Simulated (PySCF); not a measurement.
# One shape, several levels: CH3FGaISi (SMILES [F][Ga]1[SiH2][CH]1I)

Aim: a comparison of 3 runs (B2PLYP/STO-3G, r2SCAN/6-311G**, MP2/3-21G) of CH3FGaISi. Input form: a Python script.

The results are computed with PySCF 2.14.0.

## 1. The molecule

The species is CH3FGaISi (8 atoms), typed as a singlet with charge 0. SMILES: `[F][Ga]1[SiH2][CH]1I`. Geometry: relaxed at PBE0-D4/def2-TZVP.

Bond lengths: F1–Ga2 1.740 Å, Ga2–Si3 2.329 Å, Ga2–C4 2.011 Å, Si3–C4 1.891 Å, C4–I5 2.125 Å, Si3–H6 1.485 Å, Si3–H7 1.489 Å, C4–H8 1.100 Å. Some angles: F1–Ga2–Si3 171.0°, F1–Ga2–C4 137.3°, Si3–Ga2–C4 51.0°, Ga2–Si3–C4 55.8°, Ga2–C4–Si3 73.2°, Ga2–C4–I5 141.1°, Si3–C4–I5 122.8°, Ga2–Si3–H6 105.8°, Ga2–Si3–H7 139.2°, C4–Si3–H6 111.2°.

## 2. The energy at B2PLYP/STO-3G (run 1)

input.xyz reads:

```xyz
8

F     -1.490700    -2.275700     1.755400
Ga    -0.467500    -1.079700     1.013400
Si     0.978100     0.626100     0.362000
C     -0.358400    -0.118200    -0.749000
I     -1.541300     1.054400    -2.068200
H      0.488600     1.852400     1.041600
H      2.396700     0.803400    -0.054000
H      0.086600    -0.919800    -1.357100
```

run.py reads:

```python
from pyscf import gto, dft, mp

system = gto.Mole()
system.atom = 'input.xyz'
system.basis = 'sto-3g'
system.max_memory = 1860
system.verbose = 4
system.spin = 0
system.charge = 0
system.build()

ks = dft.RKS(system)
ks.xc = '0.53*HF + 0.47*B88, 0.73*LYP'
ks.grids.level = 5
ks.conv_tol = 1e-10
ks.kernel()
if not ks.converged:
    ks = ks.newton().run(ks.mo_coeff, ks.mo_occ)

pt = mp.MP2(ks, frozen=34).run()
energy = ks.e_tot + 0.27 * pt.e_corr
print('PT2 part  %.8f' % (0.27 * pt.e_corr))
print('Final energy', energy)
ks.analyze()
```

The run is started by

```
$ OMP_NUM_THREADS=1 python run.py
```

Log:

```text
PySCF version 2.14.0

[... 106 lines left out ...]
One-electron Energy =               -14305.885498001127417
[... 8 lines left out ...]
MO #4   energy= -166.178623840425  occ= 2
[... 6 lines left out ...]
MO #11  energy= -41.1149284914212  occ= 2
[... 6 lines left out ...]
MO #18  energy= -22.5573301857626  occ= 2
[... 6 lines left out ...]
MO #25  energy= -5.42002602579628  occ= 2
[... 6 lines left out ...]
MO #32  energy= -3.63820898942519  occ= 2
[... 6 lines left out ...]
MO #39  energy= -1.69341875810088  occ= 2
[... 6 lines left out ...]
MO #46  energy= -0.352979627202224 occ= 2
[... 6 lines left out ...]
MO #53  energy= -0.241261666907337 occ= 2
[... 6 lines left out ...]
MO #60  energy= 0.140003319262451  occ= 0
[... 6 lines left out ...]
MO #67  energy= 0.58182943613381   occ= 0
[... 39 lines left out ...]
pop of  4 I 1s            2.00000
pop of  4 I 2s            2.00000
pop of  4 I 3s            1.99996
pop of  4 I 4s            1.99998
pop of  4 I 5s            1.91023
pop of  4 I 2px           2.00000
pop of  4 I 2py           2.00000
pop of  4 I 2pz           2.00000
pop of  4 I 3px           1.99999
pop of  4 I 3py           1.99999
pop of  4 I 3pz           1.99998
pop of  4 I 4px           1.99992
pop of  4 I 4py           1.99991
pop of  4 I 4pz           1.99989
pop of  4 I 5px           1.74832
pop of  4 I 5py           1.72792
pop of  4 I 5pz           1.65505
pop of  4 I 3dxy          2.00000
pop of  4 I 3dyz          2.00000
pop of  4 I 3dz^2         2.00000
pop of  4 I 3dxz          2.00000
pop of  4 I 3dx2-y2       2.00000
pop of  4 I 4dxy          1.99955
pop of  4 I 4dyz          1.99943
pop of  4 I 4dz^2         1.99995
pop of  4 I 4dxz          1.99944
pop of  4 I 4dx2-y2       1.99996
pop of  5 H 1s            1.11792
pop of  6 H 1s            1.10361
pop of  7 H 1s            0.96120
 ** Mulliken atomic charges  **
charge of    0F =     -0.10347
charge of    1Ga =      0.18187
charge of    2Si =      0.48063
charge of    3C =     -0.33685
charge of    4I =     -0.03946
charge of    5H =     -0.11792
charge of    6H =     -0.10361
charge of    7H =      0.03880
Dipole moment(X, Y, Z, Debye):  2.04220, -1.03251,  1.60306
```

It took 43 s on 1 thread of Intel Xeon at 2.70GHz, shared host; peak memory 0.41 GiB.

## 3. Energy and gradient at r2SCAN/6-311G(d,p) (run 2)

geometry.xyz reads:

```xyz
8
CH3FGaISi
F     -1.490700    -2.275700     1.755400
Ga    -0.467500    -1.079700     1.013400
Si     0.978100     0.626100     0.362000
C     -0.358400    -0.118200    -0.749000
I     -1.541300     1.054400    -2.068200
H      0.488600     1.852400     1.041600
H      2.396700     0.803400    -0.054000
H      0.086600    -0.919800    -1.357100
```

input.py reads:

```python
# [F][Ga]1[SiH2][CH]1I
from pyscf import gto, dft

molecule = gto.M(
    atom='geometry.xyz',
    max_memory=1860,
    verbose=4,
    basis='6-311g**',
    charge=0,
    spin=0,
)

ks = dft.RKS(molecule)
ks.xc = 'r2scan'
ks.conv_tol = 1e-10
ks.grids.level = 5
ks.kernel()
if not ks.converged:
    ks = ks.newton().run(ks.mo_coeff, ks.mo_occ)

e_final = ks.e_tot
print('E(%s) = %.9f' % ('R2SCAN', e_final))
grad = ks.nuc_grad_method().kernel()
dip = ks.dip_moment()
pop, q = ks.mulliken_pop()
```

The run is started by

```
$ OMP_NUM_THREADS=1 python input.py
```

Log:

```text
PySCF version 2.14.0

[... 87 lines left out ...]
converged SCF energy = -9273.46346041178
[... 13 lines left out ...]
Dipole moment(X, Y, Z, Debye):  2.31890,  0.18625,  0.65349
[... 156 lines left out ...]
pop of  4 I 5dz^2         0.97808
pop of  4 I 5dxz          0.97859
pop of  4 I 5dx2-y2       0.97820
pop of  4 I 6dxy          0.96107
pop of  4 I 6dyz          0.96109
pop of  4 I 6dz^2         0.96128
pop of  4 I 6dxz          0.96098
pop of  4 I 6dx2-y2       0.96124
pop of  4 I 7dxy          0.05830
pop of  4 I 7dyz          0.06080
pop of  4 I 7dz^2         0.05616
pop of  4 I 7dxz          0.06072
pop of  4 I 7dx2-y2       0.05655
pop of  5 H 1s            0.24379
pop of  5 H 2s            0.57808
pop of  5 H 3s            0.22720
pop of  5 H 2px           0.00207
pop of  5 H 2py           0.00762
pop of  5 H 2pz           0.00345
pop of  6 H 1s            0.24268
pop of  6 H 2s            0.58416
pop of  6 H 3s            0.23446
pop of  6 H 2px           0.00981
pop of  6 H 2py           0.00173
pop of  6 H 2pz           0.00187
pop of  7 H 1s            0.26165
pop of  7 H 2s            0.43168
pop of  7 H 3s            0.04829
pop of  7 H 2px           0.00935
pop of  7 H 2py           0.01145
pop of  7 H 2pz           0.00905
 ** Mulliken atomic charges  **
charge of    0F =     -0.44441
charge of    1Ga =      0.61492
charge of    2Si =      0.50509
charge of    3C =     -0.79593
charge of    4I =      0.02871
charge of    5H =     -0.06220
charge of    6H =     -0.07471
charge of    7H =      0.22853
```

It took 4.4 min on 1 thread of Intel Xeon at 2.70GHz, shared host; peak memory 2.7 GiB.

## 4. Energy and forces at MP2/3-21G (run 3)

geometry.xyz is that of step 3.

calc.py reads:

```python
from pyscf import gto, mp

mol = gto.M(
    atom='geometry.xyz',
    max_memory=1860,
    basis='3-21g',
    verbose=4,
    charge=0,
)

mf = mol.RHF()
mf.conv_tol = 1e-10
mf.kernel()
if not mf.converged:
    mf = mf.newton().run(mf.mo_coeff, mf.mo_occ)

pt = mp.MP2(mf, frozen=34).run()
energy = pt.e_tot
print('E(%s) = %.9f' % ('MP2', energy))
grad = pt.nuc_grad_method().kernel()
mf.analyze()
```

The run is started by

```
$ OMP_NUM_THREADS=1 python calc.py
```

Log:

```text
PySCF version 2.14.0

[... 90 lines left out ...]
DFT Exchange-Correlation Energy =     -284.046216703380196
[... 10 lines left out ...]
MO #9   energy= -42.2816168875601  occ= 2
[... 8 lines left out ...]
MO #18  energy= -24.1456948168002  occ= 2
[... 8 lines left out ...]
MO #27  energy= -5.3549692471225   occ= 2
[... 8 lines left out ...]
MO #36  energy= -2.4046467934659   occ= 2
[... 8 lines left out ...]
MO #45  energy= -1.15436260262905  occ= 2
[... 8 lines left out ...]
MO #54  energy= -0.486400343687423 occ= 2
[... 8 lines left out ...]
MO #63  energy= 0.184793412350923  occ= 0
[... 8 lines left out ...]
MO #72  energy= 0.490519055320565  occ= 0
[... 8 lines left out ...]
MO #81  energy= 1.12522027415937   occ= 0
[... 8 lines left out ...]
MO #90  energy= 3.77562960942349   occ= 0
[... 62 lines left out ...]
pop of  4 I 2py           1.99998
pop of  4 I 2pz           1.99998
pop of  4 I 3px           1.99988
pop of  4 I 3py           1.99988
pop of  4 I 3pz           1.99988
pop of  4 I 4px           1.99935
pop of  4 I 4py           1.99934
pop of  4 I 4pz           1.99932
pop of  4 I 5px           1.72112
pop of  4 I 5py           1.70713
pop of  4 I 5pz           1.63895
pop of  4 I 6px           0.00331
pop of  4 I 6py           0.00334
pop of  4 I 6pz           0.00377
pop of  4 I 3dxy          1.99998
pop of  4 I 3dyz          1.99997
pop of  4 I 3dz^2         1.99999
pop of  4 I 3dxz          1.99997
pop of  4 I 3dx2-y2       2.00000
pop of  4 I 4dxy          1.99988
pop of  4 I 4dyz          1.99986
pop of  4 I 4dz^2         1.99994
pop of  4 I 4dxz          1.99985
pop of  4 I 4dx2-y2       1.99996
pop of  5 H 1s            1.07999
pop of  5 H 2s            0.00175
pop of  6 H 1s            1.07304
pop of  6 H 2s            0.00177
pop of  7 H 1s            0.86708
pop of  7 H 2s            0.00802
 ** Mulliken atomic charges  **
charge of    0F =     -0.45128
charge of    1Ga =      0.80450
charge of    2Si =      0.38548
charge of    3C =     -0.73480
charge of    4I =      0.02774
charge of    5H =     -0.08174
charge of    6H =     -0.07481
charge of    7H =      0.12490
Dipole moment(X, Y, Z, Debye):  2.40647, -0.24521,  1.08150
```

Wall time 31 s (1 thread of Intel Xeon at 2.70GHz, shared host); peak memory 0.82 GiB.

## 5. The series

| run | level | task | frozen core orbitals | integration grid | energy (Eh) | dipole moment (D) of the reference | HOMO energy (eV) | LUMO energy (eV) | wall time |
| --- | --- | --- | --- | --- | --- | --- | --- | --- | --- |
| 1 | B2PLYP/STO-3G | energy | 34 | 5 | -9177.850161 | 2.79 | -4.41 | 1.76 | 43 s |
| 2 | r2SCAN/6-311G** | gradient | – | 5 | -9273.463460 | 2.42 | -5.75 | -2.82 | 4.4 min |
| 3 | MP2/3-21G | gradient | 34 | – | -9227.176348 | 2.65 | -8.46 | 0.99 | 31 s |

## 6. What came out

| quantity | value |
| --- | --- |
| run 3: total energy | -9227.17635 Eh |
| run 3: dipole moment (Hartree–Fock density) | 2.65 D |
| run 3: HOMO energy (Hartree–Fock orbitals) | -8.46 eV |
| run 3: LUMO energy (Hartree–Fock orbitals) | 0.99 eV |
| run 3: HOMO–LUMO gap (Hartree–Fock orbitals) | 9.45 eV |
| run 3: correlation energy (34 core orbitals frozen) | -332.9 mEh |
| run 3: largest force on an atom | 1.541 eV/Å |

**Reading.** Totals of different functionals can't be ranked against each other. All runs together took 5.7 min, the longest 4.4 min.
